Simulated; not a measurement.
# W2Se: a trial structure relaxed

Aim: relax W2Se from this start, Cu2Sb type (P4/nmm, No. 129), and see where it ends.

Computed with an electronic-structure code (DFT PBE, scalar-relativistic, plane waves, PAW, unless a step's input says otherwise).

1 further run of the same task is left out (set aside as unsound or not needed).

## Step 1: The starting structure

The structure is tetragonal, space group P4/nmm (No. 129). Conventional cell: a = 4.131 Å, b = 4.131 Å, c = 6.304 Å, α = 90.00°, β = 90.00°, γ = 90.00°. W (site symmetry -4m2) has 8 W at 2.68 to 2.92 Å and 4 Se at 2.80 Å as nearest neighbours. W (site symmetry 4mm) is surrounded by 4 W at 2.68 Å and 5 Se at 2.71 to 2.93 Å. Se (site symmetry 4mm) is surrounded by 9 W at 2.71 to 2.93 Å.

Structure file:

```cif
data_structure
_symmetry_space_group_name_H-M 'P4/nmm:1'
_symmetry_Int_Tables_number 129
_cell_length_a 4.1314
_cell_length_b 4.1314
_cell_length_c 6.3037
_cell_angle_alpha 90.000
_cell_angle_beta 90.000
_cell_angle_gamma 90.000
_cell_volume 107.59
loop_
_atom_site_label
_atom_site_type_symbol
_atom_site_symmetry_multiplicity
_atom_site_Wyckoff_symbol
_atom_site_fract_x
_atom_site_fract_y
_atom_site_fract_z
_atom_site_occupancy
W1 W 2 a 0.00000 0.00000 0.00000 1
W2 W 2 c 0.00000 0.50000 0.27000 1
Se1 Se 2 c 0.00000 0.50000 0.70000 1
```

## Step 2: Probe: one point at the start

Input file input.yaml:

```yaml
crystal:
  lattice:
    - [4.1313796589, 0.0, 0.0]
    - [0.0, 4.1313796589, 0.0]
    - [0.0, 0.0, 6.303665707]
  atoms:
    - { symbol: W, position: [0.0, 0.0, 0.0] }
    - { symbol: W, position: [0.5, 0.5, 0.0] }
    - { symbol: W, position: [0.0, 0.5, 0.27] }
    - { symbol: W, position: [0.5, 0.0, 0.73] }
    - { symbol: Se, position: [0.0, 0.5, 0.7] }
    - { symbol: Se, position: [0.5, 0.0, 0.3] }
basis:
  ecutwfc: 420
kpoints:
  mp_grid: { grid: [4, 4, 4] }
hamiltonian:
  xc: pbe
scf:
  occupations: { method: gaussian, width: 0.1 }
  lower_state_search: "off"
output:
  forces: true
  stress: true
  eigenvalues: true
```

Launch:

```bash
dft run input.yaml --threads 1 --pin off --max-ram 2560MiB --backend cpu --events-out ev --progress --plain --runs-dir out
```

What it wrote, cut to the lines that bear on the results:

```text
Warning: RAYON_NUM_THREADS=1 ignored (pool sized by the plan → 1); use --threads N
[...]
Pseudopotentials: kind: paw
Pseudopotential: W, paw, valence charge 14, recommended cutoff 420 eV (normal), W.paw
Pseudopotential: Se, paw, valence charge 16, recommended cutoff 420 eV (normal), Se.paw
Functional definition: PBE
[...]
Crystal: 6 atoms, lattice volume = 107.593 Å³
Basis set: ecut = 420 eV, 2101 PW (Γ), exchange–correlation on 60×60×90 points (8 copies of the dense FFT grid, shifted against one another)
Bands: 53, of which v1, the nominal top of the filled ones, is band 44 counted from 1 (43 counted from 0)
Symmetry: 16 space group operations
Space group: P4/nmm (ITA 129), of the structure as read, at distance tolerance 4.8e-5 Å
[...]
SCF converged after 8 iterations
Free energy (F): -52473.466823 eV
[...]
E sigma→0 (E₀):  -52473.450295 eV
Entropy (-TS):   -0.033056 eV (-5.509 meV/atom)
Fermi energy:    18.004292 eV
[...]
--- Forces (eV/Å), atoms counted from 1 ---
  atom   1  W      0.00000000     0.00000000    -0.00000000
  atom   2  W     -0.00000000     0.00000000     0.00000000
  atom   3  W      0.00000000     0.00000000     0.06824559
  atom   4  W     -0.00000000     0.00000000    -0.06824559
  atom   5  Se    -0.00000000     0.00000000    -1.36795124
  atom   6  Se     0.00000000     0.00000000     1.36795124
[...]
--- Stress (GPa, compression-positive) ---
        0.233002       0.000000       0.000000
        0.000000       0.233002       0.000000
        0.000000       0.000000       4.140400
  P = ⅓ Tr σ = 1.5355 GPa (15.355 kbar)
--- Band table (eV; the first three rows and the last of 18) ---
[...]
```

Wall time 8.1 s (1 thread of Arm Neoverse V1, shared host); peak memory 0.39 GiB.

Read-out: pressure 1.5 GPa, largest force 1.37 eV/Å, gap on this mesh none (metal). With stress or forces this large, a rough relaxation on a coarse mesh goes ahead of the careful one.

(Continued in part 2 of 3.)
